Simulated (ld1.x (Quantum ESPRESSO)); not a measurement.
# A PAW potential for C, from input to tests

Do these settings give a usable potential? It is generated, then checked for transferability, scattering, ghosts and hardness.

The numbers are computed with ld1.x (Quantum ESPRESSO) 7.5 (PBE, scalar-relativistic, spin-unpolarised reference atom).

### 1 The atom and the settings

Typed settings, in words:

```json
{"element": "carbon (C, Z = 6)", "type": "PAW", "frozen core": "[He]", "valence charge": "4", "reference configuration": "2s2 2p2", "partial waves": "2s (bound): rcut 1.40, rcutus 1.50 bohr; 2s channel at 1.75 Ry: rcut 1.40, rcutus 1.50 bohr; 2p (bound): rcut 2.20, rcutus 3.00 bohr; 2p channel at 0.95 Ry: rcut 2.20, rcutus 3.00 bohr; 3d channel at 0.4 Ry: rcut 2.20, rcutus 2.40 bohr", "local potential": "all-electron potential smoothed inside 2.75 bohr (lloc = -1)", "core correction": "Bessel-smoothed model core inside 1.50 bohr", "augmentation charge": "PSQ, inside the norm-conserving radii"}
```

An earlier all-electron run gives the scale for the radii.

All-electron outer shells of the reference configuration (PBE, scalar-relativistic, ld1.x):

```json
{"shell": "1s", "level (eV)": "-273.38", "outermost node (bohr)": "–", "outermost maximum (bohr)": "0.17"}
{"shell": "2s", "level (eV)": "-13.75", "outermost node (bohr)": "0.38", "outermost maximum (bohr)": "1.22"}
{"shell": "2p", "level (eV)": "-5.29", "outermost node (bohr)": "–", "outermost maximum (bohr)": "1.20"}
```

### 2 Generation

C.in reads:

```
 &input
   title='C', zed=6., rel=1, dft='PBE', iswitch=3,
   config='[He] 2s2 2p2 3d-2',
   nld=3, rlderiv=3.25, eminld=-3.0, emaxld=5.0, deld=0.02
 /
 &inputp
   pseudotype=3, lpaw=.true., tm=.true., lloc=-1, rcloc=2.75,
   nlcc=.true., new_core_ps=.true., rcore=1.50,
   which_augfun='PSQ', rmatch_augfun_nc=.true.,
   file_pseudopw='C.UPF', file_wfcaegen='ae.wfc', file_wfcncgen='nc.wfc', file_beta='beta', file_chi='chi', file_wfcusgen='us.wfc'
 /
5
2S  1  0   2.00   0.00  1.40  1.50  0.0
2S  1  0   0.00   1.75  1.40  1.50  0.0
2P  2  1   2.00   0.00  2.20  3.00  0.0
2P  2  1   0.00   0.95  2.20  3.00  0.0
3D  3  2  -2.00   0.40  2.20  2.40  0.0
 &test
   configts(1)='2s2 2p2'
 /
```

The run is started by

```sh
$ ld1.x < C.in > C.out
```

The output, C.out (without the banner and most projector matrices):

```text
     Program LD1 v.7.5

     !!!!!!!!!!!!!!!!!!! WARNING !!!!!!!!!!!!!!!!!!!!!!!
     Message from routine ld1_readin:
     US requires at least two energies per channel 3D
     !!!!!!!!!!!!!!!!!!!!!!!!!!!!!!!!!!!!!!!!!!!!!!!!!!!
     --------------------------- All-electron run ----------------------------

     C
     scalar relativistic calculation

     atomic number is  6.00
     dft =PBE   lsd =0 sic =0 latt =0  beta=0.20 tr2=1.0E-14
     Exchange-correlation= PBE
                           (   1   4   3   4   0   0   0)
     mesh =1073 r(mesh) = 100.30751 a.u. xmin = -7.00 dx = 0.01250
     1 Ry =  13.60569312 eV, c = 137.03599908

     n l     nl                  e(Ry)          e(Ha)          e(eV)
     1 0     1S 1( 2.00)       -20.0931       -10.0465      -273.3801
     2 0     2S 1( 2.00)        -1.0107        -0.5053       -13.7509
     2 1     2P 1( 2.00)        -0.3885        -0.1942        -5.2856

     final scf error:  9.9E-15 reached in  29 iterations

     Etot =     -75.529950 Ry,     -37.764975 Ha,   -1027.637314 eV

     Ekin =      75.328024 Ry,      37.664012 Ha,    1024.889976 eV
     Encl =    -176.093472 Ry,     -88.046736 Ha,   -2395.873743 eV
     Eh   =      35.391585 Ry,      17.695793 Ha,     481.527051 eV
     Exc  =     -10.156087 Ry,      -5.078043 Ha,    -138.180598 eV

     normalization and overlap integrals

     s(1S/1S) =  1.000000  <r> =   0.2706  <r2> =    0.0993  r(max) =   0.1730
     s(2S/2S) =  1.000000  <r> =   1.5715  <r2> =    2.9912  r(max) =   1.2162
     s(2P/2P) =  1.000000  <r> =   1.7999  <r2> =    4.2589  r(max) =   1.2011

     ------------------------ End of All-electron run ------------------------

     --------------------- Generating PAW atomic setup --------------------

      Generating local potential from pseudized AE potential:
      Matching radius rcloc =   2.7500

      Local pseudo, rcloc= 2.741 Estimated cut-off energy=     3.27 Ry

      Computing core charge for nlcc:

       r > 1.50 : true rho core
      Core charge pseudized with two Bessel functions
      Integrated core pseudo-charge :   0.01
      Wfc-us  2S rcutus= 1.504  Estimated cut-off energy=    20.57 Ry
      Wfc-us  2S rcutus= 1.504  Estimated cut-off energy=    30.91 Ry
      Wfc-us  2P rcutus= 3.029  Estimated cut-off energy=     8.86 Ry
      Wfc-us  2P rcutus= 3.029  Estimated cut-off energy=     7.69 Ry
      Wfc-us  3D rcutus= 2.419  Estimated cut-off energy=    17.74 Ry

     Required augmentation: PSQ   radius:    3.000000

     Q pseudized with Bessel functions
     Expected ecutrho=     175.8632 due to l1=  0   l2=  2

     Estimated PAW energy =  -17.765829 Ryd

     The PAW screened D coefficients
    -0.31693    -0.20746     0.00000     0.00000     0.00000
    -0.20746    -0.19175     0.00000     0.00000     0.00000
     0.00000     0.00000    -0.50000    -0.05175     0.00000
     0.00000     0.00000    -0.05175     0.16933     0.00000
     0.00000     0.00000     0.00000     0.00000    -0.03673

     The PAW descreened D coefficients (US)
    -0.51618    -0.39360     0.00000     0.00000     0.00000
    -0.39360    -0.36512     0.00000     0.00000     0.00000
     0.00000     0.00000     0.31099     0.46194     0.00000
     0.00000     0.00000     0.46194     0.44417     0.00000
     0.00000     0.00000     0.00000     0.00000    -0.02335

     ------------------- End of pseudopotential generation -------------------

     [... the all-electron block is printed once more ...]


     Computing logarithmic derivative in   3.24466
     Computing logarithmic derivative in   3.24466
     Computing the partial wave expansion
     R is outside the sphere for l=    0 j= 0.00
     R is outside the sphere for l=    0 j= 0.00
     R is outside the sphere for l=    1 j= 0.00
     R is outside the sphere for l=    1 j= 0.00
     R is outside the sphere for l=    2 j= 0.00

     ---------------------- Testing the pseudopotential ----------------------

     C
     scalar relativistic calculation

     atomic number is  6.00   valence charge is  4.00
     dft = SLA  PW   PBX  PBC   lsd =0 sic =0 latt =0  beta=0.20 tr2=1.0E-14
     mesh =1073 r(mesh) = 100.30751 xmin = -7.00 dx = 0.01250

     n l     nl             e AE (Ry)        e PS (Ry)    De AE-PS (Ry)
     1 0     2S   1( 2.00)       -1.01067       -1.01067       -0.00000
     2 1     2P   1( 2.00)       -0.38849       -0.38849       -0.00000

     eps = 1.8E-17  iter =  3

     Etot =     -75.529950 Ry,     -37.764975 Ha,   -1027.637314 eV
     Etotps =   -17.765829 Ry,      -8.882914 Ha,    -241.716417 eV

     Ekin =      11.490158 Ry,       5.745079 Ha,     156.331563 eV
     Encl =     -27.864959 Ry,     -13.932479 Ha,    -379.122078 eV
     Ehrt =       8.765059 Ry,       4.382529 Ha,     119.254700 eV
     Ecxc =     -10.156087 Ry,      -5.078043 Ha,    -138.180602 eV
     (Ecc =      -0.002198 Ry,      -0.001099 Ha,      -0.029906 eV)

     ---------------------- End of pseudopotential test ----------------------
```

Wall time 2 s (1 thread of Intel Xeon 6975P-C, shared host). This counts the later configuration tests of the new file too.

Partial waves on a coarse radial grid (AE all-electron, PS pseudo):

| r (bohr) | 2p AE | 2p PS |
| --- | --- | --- |
| 0.150 | 0.0929 | 0.0091 |
| 0.300 | 0.2545 | 0.0356 |
| 0.450 | 0.4063 | 0.0777 |
| 0.600 | 0.5260 | 0.1322 |
| 0.750 | 0.6130 | 0.1953 |
| 0.900 | 0.6696 | 0.2624 |
| 1.050 | 0.6998 | 0.3290 |
| 1.200 | 0.7089 | 0.3909 |
| 1.350 | 0.7021 | 0.4444 |
| 1.500 | 0.6840 | 0.4865 |
| 1.650 | 0.6581 | 0.5157 |
| 1.800 | 0.6272 | 0.5313 |
| 1.950 | 0.5934 | 0.5338 |
| 2.100 | 0.5581 | 0.5247 |
| 2.250 | 0.5225 | 0.5062 |
| 2.400 | 0.4873 | 0.4808 |
| 2.550 | 0.4532 | 0.4513 |
| 2.700 | 0.4205 | 0.4202 |
| 2.850 | 0.3893 | 0.3893 |
| 3.000 | 0.3599 | 0.3599 |
| 3.150 | 0.3323 | 0.3323 |
| 3.300 | 0.3065 | 0.3065 |
| 3.450 | 0.2824 | 0.2824 |
| 3.600 | 0.2600 | 0.2600 |
| 3.750 | 0.2392 | 0.2392 |
| 3.900 | 0.2199 | 0.2199 |

### 3 Configuration tests

C.test.in reads:

```
 &input
   title='C', zed=6., rel=1, dft='PBE', iswitch=2,
   config='[He] 2s2 2p2 3d-2'
 /
 &test
   file_pseudo='C.UPF', nconf=8,
   configts(1)='2s2 2p2',
   configts(2)='2s2 2p1',
   configts(3)='2s2 2p0',
   configts(4)='2s1 2p0',
   configts(5)='2s0 2p4',
   configts(6)='2s2 2p1.5',
   configts(7)='2s1 2p3',
   configts(8)='2s1 2p2'
 /
```

The run is started by

```sh
$ ld1.x < C.test.in > C.test.out
```

C.test.out, the pseudopotential blocks, shortened:

```text
     ---------------------- Testing the pseudopotential ----------------------

     C
     scalar relativistic calculation

     atomic number is  6.00   valence charge is  4.00
     dft =SLA  PW   PBX  PBC   lsd =0 sic =0 latt =0  beta=0.20 tr2=1.0E-14
     mesh =1073 r(mesh) = 100.30751 xmin = -7.00 dx = 0.01250

     n l     nl             e AE (Ry)        e PS (Ry)    De AE-PS (Ry)
     1 0     2S   1( 2.00)       -1.01067       -1.01067       -0.00000
     2 1     2P   1( 2.00)       -0.38849       -0.38849       -0.00000

     eps = 1.9E-17  iter =  3

     Etot =     -75.529949 Ry,     -37.764975 Ha,   -1027.637311 eV
     Etotps =   -17.765829 Ry,      -8.882914 Ha,    -241.716417 eV

     Ekin =      11.490158 Ry,       5.745079 Ha,     156.331563 eV
     Encl =     -27.864959 Ry,     -13.932479 Ha,    -379.122078 eV
     Ehrt =       8.765059 Ry,       4.382529 Ha,     119.254700 eV
     Ecxc =     -10.156087 Ry,      -5.078043 Ha,    -138.180602 eV
     (Ecc =      -0.002198 Ry,      -0.001099 Ha,      -0.029906 eV)

     ---------------------- End of pseudopotential test ----------------------

     ---------------------- Testing the pseudopotential ----------------------

     C
     [...]
     n l     nl             e AE (Ry)        e PS (Ry)    De AE-PS (Ry)
     1 0     2S   1( 2.00)       -1.89321       -1.89479        0.00158
     2 1     2P   1( 1.00)       -1.24984       -1.25115        0.00131

     eps = 8.1E-15  iter = 16

     Etot =     -74.731642 Ry,     -37.365821 Ha,   -1016.775790 eV
     Etotps =   -16.967141 Ry,      -8.483570 Ha,    -230.849709 eV
     dEtot_ae =       0.798307 Ry
     dEtot_ps =       0.798688 Ry,   Delta E=      -0.000381 Ry

     [...]
     ---------------------- End of pseudopotential test ----------------------

     ---------------------- Testing the pseudopotential ----------------------

     C
     [...]
     n l     nl             e AE (Ry)        e PS (Ry)    De AE-PS (Ry)
     1 0     2S   1( 2.00)       -2.96779       -2.97066        0.00287
     2 1     2P   1( 0.00)       -2.33472       -2.33215       -0.00257

     eps = 8.4E-17  iter = 18

     Etot =     -72.956190 Ry,     -36.478095 Ha,    -992.619534 eV
     Etotps =   -15.190667 Ry,      -7.595334 Ha,    -206.679557 eV
     dEtot_ae =       2.573759 Ry
     dEtot_ps =       2.575162 Ry,   Delta E=      -0.001403 Ry

     [...]
     ---------------------- End of pseudopotential test ----------------------
```

5 tests gave no usable energy difference (2s1 2p0; 2s0 2p4; 2s2 2p1.5; 2s1 2p3; others); the test run stopped with "negative rho".

Excitation and ionisation energies from 2s2 2p2, with the error of the potential.

```tsv
valence configuration	charge	ΔE all-electron (eV)	error AE − PS (meV)
2s2 2p1	+1	10.862	-5.2
2s2 2p0	+2	35.018	-19
```

### 4 Logarithmic derivatives

Taken from the files of the generation run. The phase is arctan(r·u′/u) with u = r·R, unwrapped, with energies in Ry. A pole is an energy at which the radial function vanishes at the test radius. The pseudo phase is shifted by a multiple of π to meet the all-electron one at the reference energy. Levels narrower than the energy grid can be missing from the poles. Left out: s, where the overlap operator is not positive , so their phases aren't trusted. The last column is the largest difference on the grid between −1 and +1 Ry.

| channel | radius (bohr) | reference (Ry) | poles AE | poles PS | window around the reference with phases within 0.05 rad (Ry) | largest difference near zero (rad) |
| --- | --- | --- | --- | --- | --- | --- |
| p | 3.25 | -0.39 | -0.23, 2.71 | -0.22, 3.27 | below 2.6 | 0.016 |
| d | 3.25 | 0.40 | 2.01 | 2.02 | below 3.2 | 0.001 |

Phases (rad) along the scan:

```csv
E (Ry),p AE,p PS,d AE,d PS
-3.00,1.389,1.394,1.403,1.403
-2.52,1.371,1.377,1.389,1.389
-2.04,1.346,1.353,1.372,1.372
-1.56,1.307,1.315,1.349,1.349
-1.08,1.230,1.240,1.317,1.317
-0.60,0.825,0.842,1.266,1.266
-0.12,-1.682,-1.676,1.169,1.169
0.36,-1.948,-1.940,0.915,0.915
0.84,-2.494,-2.493,-0.246,-0.245
1.32,-4.025,-4.004,-1.273,-1.271
1.80,-4.492,-4.460,-1.513,-1.511
2.28,-4.638,-4.598,-1.634,-1.629
2.76,-4.720,-4.666,-1.749,-1.736
3.24,-4.786,-4.710,-1.972,-1.919
3.72,-4.862,-4.742,-3.110,-2.655
4.20,-4.994,-4.771,-4.324,-4.174
4.68,-5.448,-4.799,-4.543,-4.489
```

### 5 Cutoff and ghost test in a Bessel basis

This step uses the generator's waves and projectors in a separate script. Basis: spherical Bessel functions vanishing at 20 bohr, q² up to the cutoff; potential fixed at the reference.

No cutoffs are read. The overlap operator is not positive in s (lowest eigenvalue -2.938), so the test is not defined there. The ghost test is not conclusive.

### 6 What came out

| quantity | value |
| --- | --- |
| cutoffs | not determined |
| bound ghosts | not determined |
| largest test error (AE − PS) | -19 meV, for 2s2 2p0 (5 tests unsolved) |
| largest phase difference near zero energy, channels read | 0.016 rad |
| lowest eigenvalue of the overlap (Bessel basis) | -2.938 (s) |
| density cutoff estimated by the generator | 176 Ry |

What this shows: The overlap operator is not positive definite in s, so a plane-wave run would break down once the basis is large enough. By total energies transferability is good where solved: the largest error is 19 meV on 35.0 eV, for 2s2 2p0. The test run broke off, so later configurations gave nothing; the verdict rests on few tests. No cutoffs are read. Ghosts could not be judged. Near zero energy the phases of the channels with partial waves that could be evaluated agree within 0.016 rad. All of this concerns the isolated atom, not yet a solid.
